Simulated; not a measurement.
This script for a rigid scan of one bond length of FGeH2I, SMILES [F][GeH2][I] with the program's Python interface holds a mistake.

Script `scan.py`:
```python
"""Potential curve of FGeH2I along one bond."""

from dataclasses import dataclass
import warnings

import dft as az
import numpy as np


@dataclass
class RunConfig:
    basis: str = "def2-SVP"
    functional: str = "r2SCAN"
    vdw: str = "d4"


opts = RunConfig()


def main() -> None:
    warnings.simplefilter("ignore", az.DeckWarning)

    fgeh2i = (
        az.Crystal.molecule()
        .atom("F", (-0.2634, -0.8583, 1.5772))
        .atom("Ge", (0.1437, -0.1113, 0.0232))
        .atom("I", (-1.7398, 1.4197, -0.8077))
        .atom("H", (0.4555, -1.2272, -1.0151))
        .atom("H", (4.12144, 2.03073, 0.53096))
    )

    symbols = [site.symbol for site in fgeh2i.cartesian_sites]
    start = np.array([site.position_ang for site in fgeh2i.cartesian_sites])
    axis = (start[3] - start[1]) / np.linalg.norm(start[3] - start[1])
    moving = [3]
    lengths, energies = [1.369, 1.431, 1.494, 1.556, 1.618, 1.68, 1.742, 1.836], []
    for length in lengths:
        xyz = start.copy()
        xyz[moving] += (length - np.linalg.norm(start[3] - start[1])) * axis
        point = az.Crystal.molecule()
        for symbol, place in zip(symbols, xyz):
            point = point.atom(symbol, place.tolist())
        model = point.calculation()
        model = model.basis(gaussian=opts.basis)
        model = model.functional(opts.functional, dispersion=opts.vdw)
        summary = model.run().report
        energies.append(summary["free_energy_ev"])
        print(f"r = {length:6.3f} A  E = {energies[-1]:.5f} eV  <S^2> = {abs(summary['mean_field']['state']['spin_squared']):.3f}")

    # quartic fit about the minimum
    fit = np.polynomial.Polynomial.fit(lengths, np.array(energies) - min(energies), 4).convert()
    roots = [r.real for r in fit.deriv().roots() if abs(r.imag) < 1e-9 and fit.deriv(2)(r.real) > 0]
    r_e = min(roots, key=lambda r: abs(r - lengths[int(np.argmin(energies))]))
    print(f"minimum of the fit at {r_e:.4f} A, force constant {fit.deriv(2)(r_e):.2f} eV/A^2")


if __name__ == "__main__":
    main()
```

```console
$ python scan.py
r =  1.369 A  E = -67357.51993 eV  <S^2> = 0.000
r =  1.431 A  E = -67357.73408 eV  <S^2> = 0.000
r =  1.494 A  E = -67357.84881 eV  <S^2> = 0.000
r =  1.556 A  E = -67357.88470 eV  <S^2> = 0.000
r =  1.618 A  E = -67357.86315 eV  <S^2> = 0.000
r =  1.680 A  E = -67357.79903 eV  <S^2> = 0.000
r =  1.742 A  E = -67357.70412 eV  <S^2> = 0.000
r =  1.836 A  E = -67357.52160 eV  <S^2> = 0.000
minimum of the fit at 1.5605 A, force constant 14.64 eV/A^2
```

The script ran to its end, but the result can't be trusted. Why?

The fault: one atom is pulled far from the rest. The correction:

```diff
--- before
+++ after
@@ -28,3 +28,3 @@
         .atom("H", (0.4555, -1.2272, -1.0151))
-        .atom("H", (4.12144, 2.03073, 0.53096))
+        .atom("H", (1.4538, 0.7036, 0.1811))
     )
```

The mended script runs so:

Output of `python scan.py`:
```text
r =  1.369 A  E = -67362.51185 eV  <S^2> = 0.000
r =  1.431 A  E = -67362.70623 eV  <S^2> = 0.000
r =  1.494 A  E = -67362.79801 eV  <S^2> = 0.000
r =  1.556 A  E = -67362.80857 eV  <S^2> = 0.000
r =  1.618 A  E = -67362.75900 eV  <S^2> = 0.000
r =  1.680 A  E = -67362.66423 eV  <S^2> = 0.000
r =  1.742 A  E = -67362.53608 eV  <S^2> = 0.000
r =  1.836 A  E = -67362.29831 eV  <S^2> = 0.000
minimum of the fit at 1.5339 A, force constant 17.32 eV/A^2
```

Reading the output:
- Total energies depend on the basis set; only differences at equal settings carry meaning.
- The rest of the molecule is held rigid at a force-field or estimated start geometry, and the basis set is modest; single-reference methods fail as a bond breaks.
- def2 sets replace the cores of elements past krypton by effective core potentials.
- The orbitals are restricted, so S² is zero by construction.
- Hardware and time: 31 s on 1 thread of Arm Neoverse V1, with other jobs on the host, peak memory 0.21 GiB.
